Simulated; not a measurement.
Debugging a single point in a Gaussian basis of C2H6O2Si, SMILES OC=C[SiH2]O (unnamed code through its Python package).

Contents of `c2h6o2si.xyz`:
```text
11

O    -0.65000    1.57350    1.98350
C    -0.06880    0.70700    1.16970
C    -0.66100    0.12970    0.09400
Si    0.26850   -1.08060   -0.98970
O     1.80660   -0.75310   -1.19330
H    -1.60850    1.75700    1.64870
H     0.97450    0.53410    1.52280
H    -1.60910    0.36730   -0.18790
H    -0.44080   -1.02080   -2.27680
H     0.05100   -2.45360   -0.40860
H     2.00300    0.18240   -1.34170
```

Script `run_energy.py`:
```python
"""Single point of C2H6O2Si in a Gaussian basis."""

import logging
import sys

import dft as az
import numpy as np

logging.basicConfig(stream=sys.stdout, format="[%(levelname)s] %(message)s")
log = logging.getLogger("run")
log.setLevel(logging.INFO)


def main() -> None:
    mol = az.Crystal.molecule_from_extxyz("c2h6o2si.xyz")

    job = (
        mol
        .basis(gaussian="cc-pVDZ")
        .functional("pbe0")
        .forces()
    )
    result = job.run(threads=1, backend="cpu")
    summary = result.report

    log.info(f"E = {summary['free_energy_ev']:.6f} eV = {summary['free_energy_ev'] / 27.211386246:.7f} Ha")
    print("converged:", summary["converged"], " doubts:", summary["published_state_doubts"] or "none")

    field = summary["mean_field"]
    print("<S^2> =", round(abs(field["state"]["spin_squared"]), 4), " all-electron relativity setting:", field["relativity"])
    print("passes:", field["passes"])
    if "symmetry" in field:
        print("occupied orbitals by irrep:", field["symmetry"]["occupied"])

    symbols = [site.symbol for site in mol.cartesian_sites]
    log.info("forces (eV/A)")
    for symbol, f in zip(symbols, summary["forces_ev_ang"]):
        log.info(f"  {symbol:2s} {f[0]:9.4f} {f[1]:9.4f} {f[2]:9.4f}")

    charges = summary["charge_distribution"]
    dipole = np.array(charges["dipole_moment_e_ang"]) * 4.803205
    log.info("dipole (D): {:.3f} {:.3f} {:.3f}, length {:.3f}".format(*dipole, np.linalg.norm(dipole)))
    log.info("atom  Mulliken   Lowdin")
    for symbol, m, l in zip(symbols, charges["mulliken_charges_e"], charges["lowdin_charges_e"]):
        log.info(f"{symbol:4s} {m:9.3f} {l:8.3f}")


if __name__ == "__main__":
    main()
```

`python run_energy.py` gives:
```text
Traceback (most recent call last):
  File "run_energy.py", line 49, in <module>
    main()
    ~~~~^^
  File "run_energy.py", line 19, in main
    .basis(gaussian="cc-pVDZ")
     ^^^^^
AttributeError: 'Crystal' object has no attribute 'basis'
```

Find the fault and give the corrected script.

The fault: settings are called on the crystal, without .calculation(). The correction:

```diff
--- before
+++ after
@@ -17,3 +17,3 @@
     job = (
-        mol
+        mol.calculation()
         .basis(gaussian="cc-pVDZ")
```

With that change:

```console
$ python run_energy.py
[INFO] E = -14133.215081 eV = -519.3860744 Ha
converged: True  doubts: none
<S^2> = 0.0  all-electron relativity setting: none
passes: {'evaluations': 16, 'products': 12}
occupied orbitals by irrep: [{'A': 24}, {'A': 24}]
[INFO] forces (eV/A)
[INFO]   O    -2.7091    1.4401    0.1257
[INFO]   C    -0.1296   -0.7182   -0.8775
[INFO]   C     4.4848   -0.8116    1.1471
[INFO]   Si   -4.1193   -0.7104    0.8972
[INFO]   O     3.6724    0.8915   -0.1770
[INFO]   H     2.4299   -0.5397    0.8113
[INFO]   H    -0.5641   -0.1296   -0.4397
[INFO]   H    -3.2839    0.9263   -0.6891
[INFO]   H    -0.3218   -0.1057   -0.6347
[INFO]   H     0.4664    0.0044   -0.1682
[INFO]   H     0.0743   -0.2473    0.0047
[INFO] dipole (D): -0.925 2.181 0.221, length 2.379
[INFO] atom  Mulliken   Lowdin
[INFO] O       -0.198    0.278
[INFO] C        0.085   -0.190
[INFO] C       -0.239   -0.185
[INFO] Si       0.484    0.033
[INFO] O       -0.329    0.196
[INFO] H        0.189    0.027
[INFO] H        0.047    0.027
[INFO] H       -0.009   -0.013
[INFO] H       -0.124   -0.082
[INFO] H       -0.080   -0.065
[INFO] H        0.173   -0.026
```

Caveats:
- Total energies depend on the basis set; only differences at equal settings carry meaning.
- The geometry is a force-field or estimated start, not a minimum of this method, and the basis set is short of its limit.
- The Löwdin charges here are taken after orthogonalising the functions within each atom; they differ from plain Löwdin charges, and their signs can be unphysical.
- The whole script took 3.6 s on 1 thread of AMD EPYC 9B14 (Zen 4) (shared host), peak memory 0.27 GiB.
